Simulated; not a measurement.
# C2H6BNS: two geometries relaxed

Aim: relax the geometries before and after the inversion of the pyramid at N3, and see whether they are two minima and how far apart in energy. SMILES of the start: BC1(N)CS1.

Method: RKS B3LYP/def2-SVP.

### 1 Starting point

Bond lengths: B1–C2 1.557 Å, C2–N3 1.430 Å, C2–C4 1.501 Å, C2–S5 1.842 Å, C4–S5 1.837 Å, B1–H6 1.182 Å, B1–H7 1.202 Å, N3–H8 1.028 Å, N3–H9 1.088 Å, C4–H10 1.045 Å, C4–H11 1.149 Å. Angles (14 of 19 angles, heavy atoms first): B1–C2–N3 116.6°, B1–C2–C4 122.3°, B1–C2–S5 116.3°, N3–C2–C4 112.9°, N3–C2–S5 112.9°, C4–C2–S5 65.7°, C2–C4–S5 66.1°, C2–S5–C4 48.2°, C2–B1–H6 122.6°, C2–B1–H7 119.6°, C2–N3–H8 111.2°, C2–N3–H9 111.2°, C2–C4–H10 116.5°, C2–C4–H11 109.6°.

Coordinates:

```xyz
11

B    -1.4302   -0.1737    0.2246
C     0.0813    0.1536    0.0474
N     0.9381   -0.1628    1.1478
C     0.7729    0.0516   -1.2811
S     0.4783    1.7778   -0.7261
H    -1.9373   -0.2878    1.2860
H    -2.1650   -0.1176   -0.7254
H     0.9142   -1.1683    1.3595
H     0.6385    0.3716    2.0471
H     1.7661   -0.2732   -1.2667
H     0.0087   -0.2282   -2.0926
```

### 2 Relaxing end A

The input, input.yaml:

```yaml
crystal:
  periodic: [false, false, false]
  atoms:
    - { symbol: B, position_ang: [-1.4302, -0.1737, 0.2246] }
    - { symbol: C, position_ang: [0.0813, 0.1536, 0.0474] }
    - { symbol: "N", position_ang: [0.9381, -0.1628, 1.1478] }
    - { symbol: C, position_ang: [0.7729, 0.0516, -1.2811] }
    - { symbol: S, position_ang: [0.4783, 1.7778, -0.7261] }
    - { symbol: H, position_ang: [-1.9373, -0.2878, 1.286] }
    - { symbol: H, position_ang: [-2.165, -0.1176, -0.7254] }
    - { symbol: H, position_ang: [0.9142, -1.1683, 1.3595] }
    - { symbol: H, position_ang: [0.6385, 0.3716, 2.0471] }
    - { symbol: H, position_ang: [1.7661, -0.2732, -1.2667] }
    - { symbol: H, position_ang: [0.0087, -0.2282, -2.0926] }
basis:
  gaussian: { orbitals: def2-SVP }
hamiltonian:
  xc: b3lyp
relax:
  f_tol: 0.015
  max_steps: 40
```

Started as:

```sh
> dft run input.yaml --threads 2 --pin off --max-ram 3072MiB --backend cpu --events-out ev --progress --plain --runs-dir out
```

What it wrote:

```text
Warning: RAYON_NUM_THREADS=2 ignored (pool sized by the plan → 2); use --threads N
The last accepted step is kept in <dir> (removed where the run ends without a failure and the disk answers)
Engine: dft, x86_64-unknown-linux-gnu
Functional definition: B3LYP
  parameter a0 = 0.2
  parameter ax = 0.72
  parameter ac = 0.81
  exchange = (1 - a0 - ax)*slater_x + ax*b88_x + a0*exact_x
  correlation = (1 - ac)*vwn_rpa_c + ac*lyp_c
1164 factors; integrals over basis functions are off by at most 3.6e-4 eV
mean field evaluation 1: about -15157.6188 eV, gradient 5.8e1 eV
mean field evaluation 2: about -15138.5230 eV, gradient 1.0e2 eV
mean field evaluation 4: about -15165.5270 eV, gradient 4.5e0 eV
mean field evaluation 8: about -15165.6110 eV, gradient 4.0e-1 eV
mean field evaluation 16: about -15165.6115 eV, gradient 5.7e-5 eV
mean field -15165.61147927 eV, -557.3259422425 hartree, gradient 5.7e-5 eV, S^2 0.000000; 0 other end points of the search recorded, 0 dependent functions left out
the calculation of the forces begins
reference -15165.61172767 eV, -557.3259513711 hartree; 23, 23 occupied and 81, 81 virtual orbitals, 1164 factors
relax step   1: F+E_penalty+E_count = -15165.61147927 eV  Δ(F+E_penalty+E_count) = +0.000e0 eV  max|allowed force component| = 4.066e0 eV/Å  Δτ_max = 0.0000 Å  (28 SCF iters, accepted)
these checks for a lower state are left out or cut short: starts, cluster_reference, orbital_swaps, neighbouring_geometries, increment
1164 factors; integrals over basis functions are off by at most 3.7e-4 eV
mean field -15165.91631881 eV, -557.3371448891 hartree, gradient 2.5e-5 eV, S^2 0.000000; 0 other end points of the search recorded, 0 dependent functions left out
the calculation of the forces begins
reference -15165.91656827 eV, -557.3371540564 hartree; 23, 23 occupied and 81, 81 virtual orbitals, 1164 factors
relax step   2: F+E_penalty+E_count = -15165.91631881 eV  Δ(F+E_penalty+E_count) = -3.048e-1 eV  max|allowed force component| = 1.427e0 eV/Å  Δτ_max = 0.1870 Å  (29 SCF iters, accepted)
these checks for a lower state are left out or cut short: starts, cluster_reference, orbital_swaps, neighbouring_geometries, increment
1164 factors; integrals over basis functions are off by at most 4.3e-4 eV
mean field evaluation 32: about -15166.0828 eV, gradient 1.3e-5 eV
mean field -15166.08278126 eV, -557.3432622710 hartree, gradient 1.3e-5 eV, S^2 0.000000; 0 other end points of the search recorded, 0 dependent functions left out
the calculation of the forces begins
reference -15166.08303000 eV, -557.3432714123 hartree; 23, 23 occupied and 81, 81 virtual orbitals, 1164 factors
relax step   3: F+E_penalty+E_count = -15166.08278126 eV  Δ(F+E_penalty+E_count) = -1.665e-1 eV  max|allowed force component| = 6.058e-1 eV/Å  Δτ_max = 0.1100 Å  (30 SCF iters, accepted)
these checks for a lower state are left out or cut short: starts, cluster_reference, orbital_swaps, neighbouring_geometries, increment
1164 factors; integrals over basis functions are off by at most 4.4e-4 eV
mean field -15166.16018403 eV, -557.3461067704 hartree, gradient 9.8e-6 eV, S^2 0.000000; 0 other end points of the search recorded, 0 dependent functions left out
the calculation of the forces begins
reference -15166.16043241 eV, -557.3461158981 hartree; 23, 23 occupied and 81, 81 virtual orbitals, 1164 factors
relax step   4: F+E_penalty+E_count = -15166.16018403 eV  Δ(F+E_penalty+E_count) = -7.740e-2 eV  max|allowed force component| = 5.071e-1 eV/Å  Δτ_max = 0.1245 Å  (29 SCF iters, accepted)
these checks for a lower state are left out or cut short: starts, cluster_reference, orbital_swaps, neighbouring_geometries, increment
1164 factors; integrals over basis functions are off by at most 4.2e-4 eV
mean field -15166.25075168 eV, -557.3494350701 hartree, gradient 2.5e-5 eV, S^2 0.000000; 0 other end points of the search recorded, 0 dependent functions left out
the calculation of the forces begins
reference -15166.25099807 eV, -557.3494441250 hartree; 23, 23 occupied and 81, 81 virtual orbitals, 1164 factors
relax step   5: F+E_penalty+E_count = -15166.25075168 eV  Δ(F+E_penalty+E_count) = -9.057e-2 eV  max|allowed force component| = 6.037e-1 eV/Å  Δτ_max = 0.1953 Å  (29 SCF iters, accepted)
these checks for a lower state are left out or cut short: starts, cluster_reference, orbital_swaps, neighbouring_geometries, increment
1164 factors; integrals over basis functions are off by at most 4.1e-4 eV
mean field -15166.37679297 eV, -557.3540670021 hartree, gradient 1.8e-5 eV, S^2 0.000000; 0 other end points of the search recorded, 0 dependent functions left out
the calculation of the forces begins
reference -15166.37703677 eV, -557.3540759619 hartree; 23, 23 occupied and 81, 81 virtual orbitals, 1164 factors
relax step   6: F+E_penalty+E_count = -15166.37679297 eV  Δ(F+E_penalty+E_count) = -1.260e-1 eV  max|allowed force component| = 6.566e-1 eV/Å  Δτ_max = 0.1994 Å  (29 SCF iters, accepted)
these checks for a lower state are left out or cut short: starts, cluster_reference, orbital_swaps, neighbouring_geometries, increment
1164 factors; integrals over basis functions are off by at most 4.2e-4 eV
mean field -15166.49334003 eV, -557.3583500276 hartree, gradient 1.6e-5 eV, S^2 0.000000; 0 other end points of the search recorded, 0 dependent functions left out
the calculation of the forces begins
reference -15166.49358372 eV, -557.3583589830 hartree; 23, 23 occupied and 81, 81 virtual orbitals, 1164 factors
relax step   7: F+E_penalty+E_count = -15166.49334003 eV  Δ(F+E_penalty+E_count) = -1.165e-1 eV  max|allowed force component| = 1.258e0 eV/Å  Δτ_max = 0.1951 Å  (30 SCF iters, accepted)
these checks for a lower state are left out or cut short: starts, cluster_reference, orbital_swaps, neighbouring_geometries, increment
1164 factors; integrals over basis functions are off by at most 4.1e-4 eV
mean field evaluation 64: about -15166.4666 eV, gradient 1.5e-3 eV
mean field -15166.46664467 eV, -557.3573689913 hartree, gradient 1.1e-5 eV, S^2 0.000000; 0 other end points of the search recorded, 0 dependent functions left out
the calculation of the forces begins
reference -15166.46688787 eV, -557.3573779288 hartree; 23, 23 occupied and 81, 81 virtual orbitals, 1164 factors
relax step   8: F+E_penalty+E_count = -15166.46664467 eV  Δ(F+E_penalty+E_count) = +2.670e-2 eV  max|allowed force component| = 2.149e0 eV/Å  Δτ_max = 0.1955 Å  (31 SCF iters, rejected (line search))
these checks for a lower state are left out or cut short: starts, cluster_reference, orbital_swaps, neighbouring_geometries, increment
1164 factors; integrals over basis functions are off by at most 4.1e-4 eV
mean field -15166.57550671 eV, -557.3613695976 hartree, gradient 1.3e-5 eV, S^2 0.000000; 0 other end points of the search recorded, 0 dependent functions left out
the calculation of the forces begins
reference -15166.57574960 eV, -557.3613785236 hartree; 23, 23 occupied and 81, 81 virtual orbitals, 1164 factors
relax step   9: F+E_penalty+E_count = -15166.57550671 eV  Δ(F+E_penalty+E_count) = -8.217e-2 eV  max|allowed force component| = 1.126e0 eV/Å  Δτ_max = 0.0977 Å  (31 SCF iters, accepted)
these checks for a lower state are left out or cut short: starts, cluster_reference, orbital_swaps, neighbouring_geometries, increment
1164 factors; integrals over basis functions are off by at most 4.1e-4 eV
mean field -15166.67641399 eV, -557.3650778715 hartree, gradient 1.2e-5 eV, S^2 0.000000; 0 other end points of the search recorded, 0 dependent functions left out
the calculation of the forces begins
reference -15166.67665526 eV, -557.3650867381 hartree; 23, 23 occupied and 81, 81 virtual orbitals, 1164 factors
relax step  10: F+E_penalty+E_count = -15166.67641399 eV  Δ(F+E_penalty+E_count) = -1.009e-1 eV  max|allowed force component| = 1.130e0 eV/Å  Δτ_max = 0.0984 Å  (31 SCF iters, accepted)
these checks for a lower state are left out or cut short: starts, cluster_reference, orbital_swaps, neighbouring_geometries, increment
1164 factors; integrals over basis functions are off by at most 4.0e-4 eV
mean field -15166.80664130 eV, -557.3698636369 hartree, gradient 1.7e-5 eV, S^2 0.000000; 0 other end points of the search recorded, 0 dependent functions left out
the calculation of the forces begins
reference -15166.80688165 eV, -557.3698724697 hartree; 23, 23 occupied and 81, 81 virtual orbitals, 1164 factors
relax step  11: F+E_penalty+E_count = -15166.80664130 eV  Δ(F+E_penalty+E_count) = -1.302e-1 eV  max|allowed force component| = 8.526e-1 eV/Å  Δτ_max = 0.1500 Å  (30 SCF iters, accepted)
these checks for a lower state are left out or cut short: starts, cluster_reference, orbital_swaps, neighbouring_geometries, increment
1164 factors; integrals over basis functions are off by at most 5.4e-4 eV
mean field evaluation 96: about -15166.7407 eV, gradient 1.9e-5 eV
mean field -15166.74067190 eV, -557.3674393062 hartree, gradient 1.9e-5 eV, S^2 0.000000; 0 other end points of the search recorded, 0 dependent functions left out
the calculation of the forces begins
reference -15166.74091299 eV, -557.3674481661 hartree; 23, 23 occupied and 81, 81 virtual orbitals, 1164 factors
relax step  12: F+E_penalty+E_count = -15166.74067190 eV  Δ(F+E_penalty+E_count) = +6.597e-2 eV  max|allowed force component| = 2.136e0 eV/Å  Δτ_max = 0.1998 Å  (37 SCF iters, rejected (line search))
these checks for a lower state are left out or cut short: starts, cluster_reference, orbital_swaps, neighbouring_geometries, increment
1164 factors; integrals over basis functions are off by at most 4.0e-4 eV
```

### 3 The output, continued: end point A relaxed

Output, continued:

```text
mean field -15166.89051441 eV, -557.3729459171 hartree, gradient 1.0e-5 eV, S^2 0.000000; 0 other end points of the search recorded, 0 dependent functions left out
the calculation of the forces begins
reference -15166.89075287 eV, -557.3729546802 hartree; 23, 23 occupied and 81, 81 virtual orbitals, 1164 factors
relax step  13: F+E_penalty+E_count = -15166.89051441 eV  Δ(F+E_penalty+E_count) = -8.387e-2 eV  max|allowed force component| = 1.176e0 eV/Å  Δτ_max = 0.0972 Å  (31 SCF iters, accepted)
these checks for a lower state are left out or cut short: starts, cluster_reference, orbital_swaps, neighbouring_geometries, increment
1164 factors; integrals over basis functions are off by at most 5.8e-4 eV
mean field -15166.96431065 eV, -557.3756578788 hartree, gradient 9.9e-6 eV, S^2 0.000000; 0 other end points of the search recorded, 0 dependent functions left out
the calculation of the forces begins
reference -15166.96455006 eV, -557.3756666768 hartree; 23, 23 occupied and 81, 81 virtual orbitals, 1164 factors
relax step  14: F+E_penalty+E_count = -15166.96431065 eV  Δ(F+E_penalty+E_count) = -7.380e-2 eV  max|allowed force component| = 3.162e-1 eV/Å  Δτ_max = 0.0995 Å  (31 SCF iters, accepted)
these checks for a lower state are left out or cut short: starts, cluster_reference, orbital_swaps, neighbouring_geometries, increment
1164 factors; integrals over basis functions are off by at most 7.1e-4 eV
mean field -15166.94132728 eV, -557.3748132556 hartree, gradient 9.8e-6 eV, S^2 0.000000; 0 other end points of the search recorded, 0 dependent functions left out
the calculation of the forces begins
reference -15166.94156939 eV, -557.3748221530 hartree; 23, 23 occupied and 81, 81 virtual orbitals, 1164 factors
relax step  15: F+E_penalty+E_count = -15166.94132728 eV  Δ(F+E_penalty+E_count) = +2.298e-2 eV  max|allowed force component| = 1.963e0 eV/Å  Δτ_max = 0.1429 Å  (30 SCF iters, rejected (line search))
these checks for a lower state are left out or cut short: starts, cluster_reference, orbital_swaps, neighbouring_geometries, increment
1164 factors; integrals over basis functions are off by at most 6.6e-4 eV
mean field -15166.98084807 eV, -557.3762656176 hartree, gradient 2.4e-5 eV, S^2 0.000000; 0 other end points of the search recorded, 0 dependent functions left out
the calculation of the forces begins
reference -15166.98108810 eV, -557.3762744388 hartree; 23, 23 occupied and 81, 81 virtual orbitals, 1164 factors
relax step  16: F+E_penalty+E_count = -15166.98084807 eV  Δ(F+E_penalty+E_count) = -1.654e-2 eV  max|allowed force component| = 1.629e-1 eV/Å  Δτ_max = 0.0715 Å  (30 SCF iters, accepted)
these checks for a lower state are left out or cut short: starts, cluster_reference, orbital_swaps, neighbouring_geometries, increment
1164 factors; integrals over basis functions are off by at most 7.0e-4 eV
mean field evaluation 128: about -15166.9795 eV, gradient 8.0e-5 eV
mean field -15166.97949225 eV, -557.3762157921 hartree, gradient 2.2e-5 eV, S^2 0.000000; 0 other end points of the search recorded, 0 dependent functions left out
the calculation of the forces begins
reference -15166.97973279 eV, -557.3762246319 hartree; 23, 23 occupied and 81, 81 virtual orbitals, 1164 factors
relax step  17: F+E_penalty+E_count = -15166.97949225 eV  Δ(F+E_penalty+E_count) = +1.356e-3 eV  max|allowed force component| = 6.273e-1 eV/Å  Δτ_max = 0.0750 Å  (30 SCF iters, rejected (line search))
these checks for a lower state are left out or cut short: starts, cluster_reference, orbital_swaps, neighbouring_geometries, increment
1164 factors; integrals over basis functions are off by at most 6.8e-4 eV
mean field -15166.98748222 eV, -557.3765094181 hartree, gradient 2.5e-5 eV, S^2 0.000000; 0 other end points of the search recorded, 0 dependent functions left out
the calculation of the forces begins
reference -15166.98772256 eV, -557.3765182507 hartree; 23, 23 occupied and 81, 81 virtual orbitals, 1164 factors
relax step  18: F+E_penalty+E_count = -15166.98748222 eV  Δ(F+E_penalty+E_count) = -6.634e-3 eV  max|allowed force component| = 5.446e-2 eV/Å  Δτ_max = 0.0367 Å  (31 SCF iters, accepted)
these checks for a lower state are left out or cut short: starts, cluster_reference, orbital_swaps, neighbouring_geometries, increment
1164 factors; integrals over basis functions are off by at most 6.9e-4 eV
mean field -15166.98868288 eV, -557.3765535415 hartree, gradient 2.6e-5 eV, S^2 0.000000; 0 other end points of the search recorded, 0 dependent functions left out
the calculation of the forces begins
reference -15166.98892279 eV, -557.3765623581 hartree; 23, 23 occupied and 81, 81 virtual orbitals, 1164 factors
relax step  19: F+E_penalty+E_count = -15166.98868288 eV  Δ(F+E_penalty+E_count) = -1.201e-3 eV  max|allowed force component| = 7.253e-2 eV/Å  Δτ_max = 0.0375 Å  (31 SCF iters, accepted)
these checks for a lower state are left out or cut short: starts, cluster_reference, orbital_swaps, neighbouring_geometries, increment
1164 factors; integrals over basis functions are off by at most 6.9e-4 eV
mean field -15166.98949056 eV, -557.3765832234 hartree, gradient 2.5e-5 eV, S^2 0.000000; 0 other end points of the search recorded, 0 dependent functions left out
the calculation of the forces begins
reference -15166.98973049 eV, -557.3765920405 hartree; 23, 23 occupied and 81, 81 virtual orbitals, 1164 factors
relax step  20: F+E_penalty+E_count = -15166.98949056 eV  Δ(F+E_penalty+E_count) = -8.077e-4 eV  max|allowed force component| = 2.526e-2 eV/Å  Δτ_max = 0.0094 Å  (32 SCF iters, accepted)
these checks for a lower state are left out or cut short: starts, cluster_reference, orbital_swaps, neighbouring_geometries, increment
1164 factors; integrals over basis functions are off by at most 6.9e-4 eV
mean field -15166.98954105 eV, -557.3765850787 hartree, gradient 1.0e-5 eV, S^2 0.000000; 0 other end points of the search recorded, 0 dependent functions left out
the calculation of the forces begins
reference -15166.98978100 eV, -557.3765938970 hartree; 23, 23 occupied and 81, 81 virtual orbitals, 1164 factors
relax step  21: F+E_penalty+E_count = -15166.98954105 eV  Δ(F+E_penalty+E_count) = -5.048e-5 eV  max|allowed force component| = 1.095e-2 eV/Å  Δτ_max = 0.0025 Å  (24 SCF iters, accepted)
1164 factors; integrals over basis functions are off by at most 6.9e-4 eV
mean field evaluation 160: about -15166.9895 eV, gradient 1.0e-5 eV
mean field -15166.98954105 eV, -557.3765850787 hartree, gradient 1.0e-5 eV, S^2 0.000000; 1 other end points of the search recorded, 0 dependent functions left out
the calculation of the forces begins
reference -15166.98978100 eV, -557.3765938970 hartree; 23, 23 occupied and 81, 81 virtual orbitals, 1164 factors
Total energy: -15166.98978100 eV, -557.3765938970 hartree
Atom 0 at    -1.409917     0.298509     0.109493 Å, force     0.004754    -0.004850    -0.001840 eV/Å
Atom 1 at     0.059310    -0.278631     0.150943 Å, force    -0.008748     0.005018    -0.002332 eV/Å
Atom 2 at     0.786823    -0.572131     1.222739 Å, force     0.010951    -0.002601     0.005486 eV/Å
Atom 3 at     0.673831     0.002677    -1.160725 Å, force    -0.001137    -0.004989     0.000568 eV/Å
Atom 4 at    -0.152232     1.645458    -0.840573 Å, force     0.000808     0.001718     0.001003 eV/Å
Atom 5 at    -1.880326     0.672448     1.164787 Å, force     0.000916     0.000907    -0.000441 eV/Å
Atom 6 at    -2.159755    -0.172873    -0.717875 Å, force     0.000508     0.001023    -0.001042 eV/Å
Atom 7 at     1.800559    -0.631830     1.189967 Å, force    -0.002767     0.001370    -0.000750 eV/Å
Atom 8 at     0.354891    -0.528542     2.139999 Å, force    -0.002778    -0.000104    -0.001742 eV/Å
Atom 9 at     1.773102     0.024176    -1.222940 Å, force    -0.001694     0.001615     0.000033 eV/Å
Atom 10 at     0.219313    -0.516261    -2.015316 Å, force    -0.000812     0.000894     0.001056 eV/Å
Dipole moment:     0.828236    -0.487844     0.356870 e Å
```

It took 37 s on 2 threads of INTEL XEON PLATINUM 8581C at 2.30GHz (Emerald Rapids), shared host; peak memory 0.24 GiB.

Step by step:

```tsv
step	energy from step 1 (eV)	largest force component (eV/Å)
1	0.0000	4.0665
2	-0.3048	1.4268
3	-0.4713	0.6058
4	-0.5487	0.5071
5	-0.6393	0.6037
6	-0.7653	0.6566
7	-0.8819	1.2579
8x	-0.8552	2.1491
9	-0.9640	1.1258
10	-1.0649	1.1302
11	-1.1952	0.8526
12x	-1.1292	2.1362
13	-1.2790	1.1762
14	-1.3528	0.3162
15x	-1.3298	1.9629
16	-1.3694	0.1629
17x	-1.3680	0.6273
18	-1.3760	0.0545
19	-1.3772	0.0725
20	-1.3780	0.0253
21	-1.3781	0.0110
```

Step 1 is the start. 4 steps were tried and not accepted (marked x).

After: Bond lengths: B1–C2 1.579 Å, C2–N3 1.328 Å, C2–C4 1.476 Å, B1–S5 2.073 Å, C4–S5 1.866 Å, B1–H6 1.214 Å, B1–H7 1.212 Å, N3–H8 1.016 Å, N3–H9 1.015 Å, C4–H10 1.101 Å, C4–H11 1.098 Å. Angles (14 of 19 angles, heavy atoms first): B1–C2–N3 127.7°, B1–C2–C4 107.1°, N3–C2–C4 122.1°, C2–B1–S5 71.6°, C2–C4–S5 80.3°, B1–S5–C4 77.0°, C2–B1–H6 116.8°, C2–B1–H7 116.8°, S5–B1–H6 115.7°, S5–B1–H7 108.4°, C2–N3–H8 122.2°, C2–N3–H9 119.1°, C2–C4–H10 118.0°, C2–C4–H11 115.4°.

Pairs that crossed the distance rule for bonds on the way: came closer B1–S5; moved apart C2–S5.

(Continued in part 2 of 2.)
